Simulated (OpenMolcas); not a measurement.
# Re⁵⁺ among point charges: CASSCF and CASPT2 levels and susceptibility

Aim: the splitting of the states of Re⁵⁺ in the field of 6 point charges, its lowest levels with spin-orbit coupling and its magnetic susceptibility.

Program: OpenMolcas 26.06. Level of theory: state-averaged CASSCF and CASPT2, spin-orbit coupling by RASSI with atomic mean-field integrals. These are calculated values, not measurements, unless marked.

## (1) What is computed

* Species: Re⁵⁺ (rhenium, Z = 75, 70 electrons)
* Basis: ANO-RCC-VDZP [7s6p4d2f1g], 68 functions
* Scalar Hamiltonian: DKH2, point nucleus
* Inactive shells: 1s 2s 2p 3s 3p 3d 4s 4p 4d 4f 5s 5p
* Active space: 2 electrons in 5 orbitals (5d)
* Some configurations of this space: 5d2
* Orbitals: optimised for each spin and parity, averaged over all roots

The outer shells:

5d2
```
5d [↑ ][↑ ][  ][  ][  ]
```

The ion sits among 6 point charges of -0.65 e arranged as a trigonal antiprism (D3d), 1.77 Å from the ion, with a polar angle of 55.8° against the regular 54.74°.

Each step is its own input file, run in one work folder so that later steps find the files of earlier ones. Labels, J, g values, rates, χT and fits are worked out afterwards by a script from the matrices that RASSI stores. The input lists half of the charges; inversion (Group=XYZ) makes the rest.

## (2) GATEWAY and SEWARD: basis and integrals

File a.inp:

```
&GATEWAY
Coord
1

Re 0.0 0.0 0.0
Basis=ANO-RCC-VDZP
Group=XYZ
NoMove
AngMom=0.0 0.0 0.0
AMFI
XField
3 Angstrom 0
0.000000 1.464459 0.994113 -0.650000
1.268259 -0.732229 0.994113 -0.650000
1.268259 0.732229 -0.994113 -0.650000
&SEWARD
```

Command:

```bash
$ OMP_NUM_THREADS=1 MOLCAS_MEM=1689 MOLCAS_PROJECT=a pymolcas a.inp > a.log
```

Standard output:

```text
Basis set label: RE.ANO-RCC...7S6P4D2F1G.

      Electronic valence basis set:
      ------------------
      Associated Effective Charge  75.000000 au
      Associated Actual Charge     75.000000 au
      Nuclear Model: Point charge

      Shell  nPrim  nBasis  Cartesian Spherical Contaminant
         s      24       7        X
         p      21       6        X
         d      15       4                 X
         f      11       2                 X
         g       4       1                 X
                  Relativistic Douglas-Kroll-Hess integrals:
                    - DKH order of Hamiltonian: 2
                    - DKH order of Properties : 0
                  Atomic mean-field integrals
```

## (3) Reference wave functions, triplets of even parity, 10 roots

File a.inp:

```
&RASSCF
FileOrb=start.orb
Symmetry=1
Spin=3
nActEl=2 0 0
Inactive=15 19
Ras2=5 0
CIRoot=10 10 1
SDav=10
CIMx=300
Iter=120 100
PrWF=0.3
OrbListing=Nothing
MaxOrb=0
>>> COPY $Project.JobIph JOB001
```

start.orb holds the contracted functions of the basis, ordered by shell, or the orbitals of the step before.

Standard output (excerpt; [...] marks lines left out):

```text
[...]
      Number of active orbitals                  5
[...]
      Spin quantum number                      1.0
[...]
      Active orbitals                            5   0
[...]
      Number of CSFs                            10
      Number of root(s) required                10
[...]
      Convergence after  8 iterations
[...]
      Natural orbitals and occupation numbers for root  1
      sym 1:   0.026603  -0.000000   0.973397   0.026603   0.973397
      Natural orbitals and occupation numbers for root  2
      sym 1:   0.973397   0.000000   0.973397   0.026603   0.026603
      Natural orbitals and occupation numbers for root  3
      sym 1:   0.001774   0.998226  -0.000000   0.001774   0.998226
::    RASSCF root number  1 Total energy: -16677.26426625
::    RASSCF root number  2 Total energy: -16677.26426624
::    RASSCF root number  3 Total energy: -16677.26409554
[...]
::    RASSCF root number  7 Total energy: -16677.20970727
::    RASSCF root number  8 Total energy: -16677.18513829
::    RASSCF root number  9 Total energy: -16677.18513825
::    RASSCF root number 10 Total energy: -16677.18147694
```

## (4) Reference wave functions, singlets of even parity, 15 roots

File a.inp:

```
&RASSCF
FileOrb=start.orb
Symmetry=1
Spin=1
nActEl=2 0 0
Inactive=15 19
Ras2=5 0
CIRoot=15 15 1
SDav=15
CIMx=300
Iter=120 100
PrWF=0.3
OrbListing=Nothing
MaxOrb=0
>>> COPY $Project.JobIph JOB002
```

Standard output (excerpt; [...] marks lines left out):

```text
[...]
      Number of active orbitals                  5
[...]
      Spin quantum number                      0.0
[...]
      Active orbitals                            5   0
[...]
      Number of CSFs                            15
      Number of root(s) required                15
[...]
      Convergence after  7 iterations
[...]
      Natural orbitals and occupation numbers for root  1
      sym 1:   0.108438   0.000000   0.113810   0.896187   0.881565
      Natural orbitals and occupation numbers for root  2
      sym 1:   0.000130   0.047978   0.383282   0.448488   1.120122
      Natural orbitals and occupation numbers for root  3
      sym 1:   0.007666   0.007667   1.240989   0.371833   0.371845
::    RASSCF root number  1 Total energy: -16677.20739020
::    RASSCF root number  2 Total energy: -16677.20739020
::    RASSCF root number  3 Total energy: -16677.20679373
[...]
::    RASSCF root number 12 Total energy: -16677.15871959
::    RASSCF root number 13 Total energy: -16677.14158272
::    RASSCF root number 14 Total energy: -16677.14158271
::    RASSCF root number 15 Total energy: -16677.03822381
```

## (5) RASSI: spin-orbit coupling between the states

File a.inp:

```
&RASSI
NrOfJobIphs=2 10 15
1 2 3 4 5 6 7 8 9 10
1 2 3 4 5 6 7 8 9 10 11 12 13 14 15
IphNames
JOB001
JOB002
EJob
SpinOrbit
DIPRint=1.0
SOCoupling=1000.0
Subsets=2
Property=9
'ANGMOM' 1 'ANGMOM' 2 'ANGMOM' 3 'MLTPL  1' 1 'MLTPL  1' 2 'MLTPL  1' 3
'AMFI' 1 'AMFI' 2 'AMFI' 3
SOProperty=3
'ANGMOM' 1 'ANGMOM' 2 'ANGMOM' 3
```

Standard output:

```text
SPIN-FREE ENERGIES:
  (Shifted by EMIN (a.u.) =     -16677.2642662470)

 SF State       Relative EMIN(au)   Rel lowest level(eV)    D:o, cm**(-1)      L_eff

     1             0.0000000000        0.0000000000              0.0000         3.0
     2             0.0000000036        0.0000000990              0.0008         3.0
     3             0.0001707041        0.0046450946             37.4652         3.0
     4             0.0248995464        0.6775511748           5464.8188         3.0
     5             0.0248995618        0.6775515946           5464.8222         3.0
     6             0.0261218069        0.7108105775           5733.0739         3.0
     7             0.0545589782        1.4846254286          11974.3116         3.0
    11             0.0568760498        1.5476761592          12482.8501         2.5
    12             0.0568760507        1.5476761832          12482.8503         2.5
    13             0.0574725186        1.5639069012          12613.7598         2.6
    14             0.0599482449        1.6312748477          13157.1190         2.8
    15             0.0599482494        1.6312749679          13157.1199         2.8
     8             0.0791279593        2.1531814640          17366.5797         1.1
     9             0.0791279981        2.1531825178          17366.5882         1.1
    10             0.0827893092        2.2528118701          18170.1531         1.1
    16             0.0941710444        2.5625246613          20668.1552         3.6
    17             0.0947649160        2.5786847328          20798.4950         3.7
    18             0.0947649309        2.5786851383          20798.4983         3.7
    19             0.1029585765        2.8016455921          22596.7956         3.9
    20             0.1045676074        2.8454295533          22949.9371         4.0
    21             0.1045676171        2.8454298169          22949.9392         4.0
    22             0.1055466554        2.8720708076          23164.8133         4.0
    23             0.1226835314        3.3383889597          26925.9228         3.4
    24             0.1226835326        3.3383889917          26925.9231         3.4
    25             0.2260424399        6.1509281401          49610.5812         0.7
     Dipole printing threshold changed to   1.00000000E+00
Eigenvalues of complex Hamiltonian:
   -----------------------------------
  (Shifted by EMIN (a.u.) =     -16677.2642662470)

 SO State       Relative EMIN(au)   Rel lowest level(eV)    D:o, cm**(-1)     J-value

     1            -0.0412359555        0.0000000000              0.0000         1.6
     2            -0.0412359553        0.0000000034              0.0000         1.6
     3            -0.0365176369        0.1283919904           1035.5512         1.9
     4            -0.0358444216        0.1467111112           1183.3049         1.6
     5            -0.0358444145        0.1467113048           1183.3065         1.6
     6             0.0004765718        1.1350556914           9154.8416         2.3
     7             0.0010721849        1.1512631492           9285.5635         2.5
     8             0.0010721910        1.1512633160           9285.5649         2.5
     9             0.0096025608        1.3833865024          11157.7646         2.6
    10             0.0096025696        1.3833867432          11157.7666         2.6
    11             0.0103507556        1.4037459203          11321.9744         1.9
    12             0.0152625020        1.5374013489          12399.9781         2.3
    13             0.0201434045        1.6702174729          13471.2124         2.7
    14             0.0374344188        2.1407299401          17266.1514         3.2
    15             0.0374344238        2.1407300776          17266.1525         3.2
    16             0.0386364153        2.1734379309          17529.9591         2.7
    17             0.0415774484        2.2534675199          18175.4413         3.1
    18             0.0415774535        2.2534676576          18175.4424         3.1
    19             0.0493747018        2.4656415934          19886.7406         1.8
    20             0.0493747149        2.4656419485          19886.7435         1.8
    21             0.0505420482        2.4974067068          20142.9435         1.5
    22             0.0525992957        2.5533872624          20594.4572         2.5
    23             0.0532671753        2.5715611924          20741.0398         1.6
    24             0.0532671854        2.5715614677          20741.0420         1.6
    25             0.0602264705        2.7609332615          22268.4285         2.7
    26             0.0602264811        2.7609335516          22268.4309         2.7
    27             0.0614924409        2.7953820720          22546.2769         3.2
    28             0.0696377997        3.0170285755          24333.9765         1.2
    29             0.0714560118        3.0665046480          24733.0280         0.9
    30             0.0714560298        3.0665051370          24733.0319         0.9
    31             0.0977327015        3.7815298008          30500.0948         3.4
    32             0.0992051492        3.8215971436          30823.2597         3.0
    33             0.0992051976        3.8215984615          30823.2703         3.0
    34             0.1024361207        3.9095163585          31532.3760         2.3
    35             0.1024361340        3.9095167191          31532.3789         2.3
    36             0.1093365804        4.0972874312          33046.8518         3.0
    37             0.1105613774        4.1306158560          33315.6637         3.2
    38             0.1105613853        4.1306160698          33315.6654         3.2
    39             0.1116827082        4.1611288217          33561.7673         2.8
    40             0.1146577977        4.2420851319          34214.7240         1.7
    41             0.1146578248        4.2420858697          34214.7300         1.7
Weights of the five most important spin-orbit-free states for each spin-orbit state.

 SO State  Total energy (au)           Spin-free states, spin, and weights
 -------------------------------------------------------------------------------------------------------
    1        -0.041236       1 1.0  0.3552    3 1.0  0.2359    2 1.0  0.1131    5 1.0  0.1060    6 1.0  0.0666
    2        -0.041236       2 1.0  0.3552    3 1.0  0.2359    1 1.0  0.1131    4 1.0  0.1060    6 1.0  0.0666
    3        -0.036518       3 1.0  0.3861    4 1.0  0.1265    5 1.0  0.1265    2 1.0  0.1088    1 1.0  0.1088
    4        -0.035844       2 1.0  0.2901    1 1.0  0.1959    4 1.0  0.1348    6 1.0  0.1296    3 1.0  0.0970
    5        -0.035844       1 1.0  0.2901    2 1.0  0.1959    5 1.0  0.1348    6 1.0  0.1296    3 1.0  0.0970
    6         0.000477       1 1.0  0.3630    2 1.0  0.3630    6 1.0  0.1591    5 1.0  0.0551    4 1.0  0.0551
    7         0.001072       3 1.0  0.3577    1 1.0  0.3431    5 1.0  0.1480    4 1.0  0.0979    6 1.0  0.0482
    8         0.001072       3 1.0  0.3577    2 1.0  0.3431    4 1.0  0.1480    5 1.0  0.0979    6 1.0  0.0482
    9         0.009603       1 1.0  0.1959    7 1.0  0.1867    5 1.0  0.1826    6 1.0  0.1824    2 1.0  0.1293
   10         0.009603       2 1.0  0.1959    7 1.0  0.1867    4 1.0  0.1826    6 1.0  0.1824    1 1.0  0.1293
   11         0.010351       3 1.0  0.2815    4 1.0  0.1928    5 1.0  0.1928    7 1.0  0.1771   13 0.0  0.0570
   12         0.015263       6 1.0  0.3620    5 1.0  0.3186    4 1.0  0.3186    2 1.0  0.0004    1 1.0  0.0004
```

These steps: 6.1 s of run time, 1 thread of Arm Neoverse V1, shared host.

Spin-free states, with their symmetry labels:

```tsv
state	degeneracy	E (cm-1)	free-ion L (%)
3E	2	0	F (97)
3A2	1	37	F (98)
3E	2	5465	F (100)
3A1	1	5733	F (100)
3A2	1	11974	F (99)
1E	2	12483	D (81)
1A1	1	12614	D (76)
1E	2	13157	D (66)
3E	2	17367	P (97)
3A2	1	18170	P (98)
1A1	1	20668	G (76)
1E	2	20798	G (82)
1A1	1	22597	G (93)
1E	2	22950	G (99)
1A2	1	23165	G (100)
1E	2	26926	G (66)
1A1	1	49611	S (93)
```

With spin-orbit coupling:

```json
{"E (cm-1)": "0.0", "Degeneracy": "2", "Label": "E", "2S+1": "3", "g": "0.00 0.00 0.07"}
{"E (cm-1)": "1036", "Degeneracy": "1", "Label": "A1", "2S+1": "3", "g": ""}
{"E (cm-1)": "1183", "Degeneracy": "2", "Label": "E", "2S+1": "3", "g": "0.00 0.00 1.89"}
{"E (cm-1)": "9155", "Degeneracy": "1", "Label": "A2", "2S+1": "3", "g": ""}
{"E (cm-1)": "9286", "Degeneracy": "2", "Label": "E", "2S+1": "3", "g": "0.00 0.00 1.98"}
{"E (cm-1)": "11158", "Degeneracy": "2", "Label": "E", "2S+1": "3", "g": "0.00 0.00 1.40"}
{"E (cm-1)": "11322", "Degeneracy": "1", "Label": "A1", "2S+1": "3", "g": ""}
{"E (cm-1)": "12400", "Degeneracy": "1", "Label": "A2", "2S+1": "3", "g": ""}
{"E (cm-1)": "13471", "Degeneracy": "1", "Label": "A1", "2S+1": "3", "g": ""}
{"E (cm-1)": "17266", "Degeneracy": "2", "Label": "E", "2S+1": "3", "g": "0.00 0.00 0.68"}
{"E (cm-1)": "17530", "Degeneracy": "1", "Label": "A2", "2S+1": "3", "g": ""}
{"E (cm-1)": "18175", "Degeneracy": "2", "Label": "E", "2S+1": "3", "g": "0.00 0.00 0.34"}
{"E (cm-1)": "19887", "Degeneracy": "2", "Label": "E", "2S+1": "1", "g": "0.00 0.00 0.89"}
{"E (cm-1)": "20143", "Degeneracy": "1", "Label": "A1", "2S+1": "3", "g": ""}
{"E (cm-1)": "20594", "Degeneracy": "1", "Label": "A1", "2S+1": "1", "g": ""}
{"E (cm-1)": "20741", "Degeneracy": "2", "Label": "E", "2S+1": "1", "g": "0.00 0.00 0.25"}
{"E (cm-1)": "22268", "Degeneracy": "2", "Label": "E", "2S+1": "3", "g": "0.00 0.00 5.38"}
{"E (cm-1)": "22546", "Degeneracy": "1", "Label": "A1", "2S+1": "3", "g": ""}
{"E (cm-1)": "24334", "Degeneracy": "1", "Label": "A2", "2S+1": "3", "g": ""}
{"E (cm-1)": "24733", "Degeneracy": "2", "Label": "E", "2S+1": "3", "g": "0.00 0.00 2.95"}
{"E (cm-1)": "30500", "Degeneracy": "1", "Label": "A1", "2S+1": "3", "g": ""}
{"E (cm-1)": "30823", "Degeneracy": "2", "Label": "E", "2S+1": "3", "g": "0.00 0.00 0.90"}
{"E (cm-1)": "31532", "Degeneracy": "2", "Label": "E", "2S+1": "3", "g": "0.00 0.00 3.01"}
{"E (cm-1)": "33047", "Degeneracy": "1", "Label": "A1", "2S+1": "1", "g": ""}
```

Principal g values are given for doublets only; a zero marks a field direction without first-order Zeeman splitting.

Powder χT (cm³ K/mol): 0.00 at 2 K, 0.00 at 5 K, 0.00 at 10 K, 0.01 at 20 K, 0.01 at 50 K, 0.03 at 100 K, 0.04 at 150 K, 0.06 at 200 K, 0.07 at 250 K, 0.09 at 300 K.

Orbitals of the lowest block (energies include the constant potential of the surroundings):

```tsv
shell	space	energy (hartree)	mean occupation	⟨r²⟩ (bohr²)
1s	inactive	-2643.9742	2.000	0.000416
2s	inactive	-464.8839	2.000	0.00679
2p	inactive	-407.5318	6.000	0.00563
3s	inactive	-110.7895	2.000	0.0443
3p	inactive	-93.4629	6.000	0.0450
3d	inactive	-72.9581	10.000	0.0377
4s	inactive	-25.1986	2.000	0.220
4p	inactive	-19.3816	6.000	0.248
4d	inactive	-11.7708	10.000	0.290
4f	inactive	-3.2991	14.000	0.401
5s	inactive	-4.7349	2.000	1.21
5p	inactive	-3.0977	6.000	1.57
5d	RAS2		2.000	2.75
```

(Part 1 of 2 ends here.)
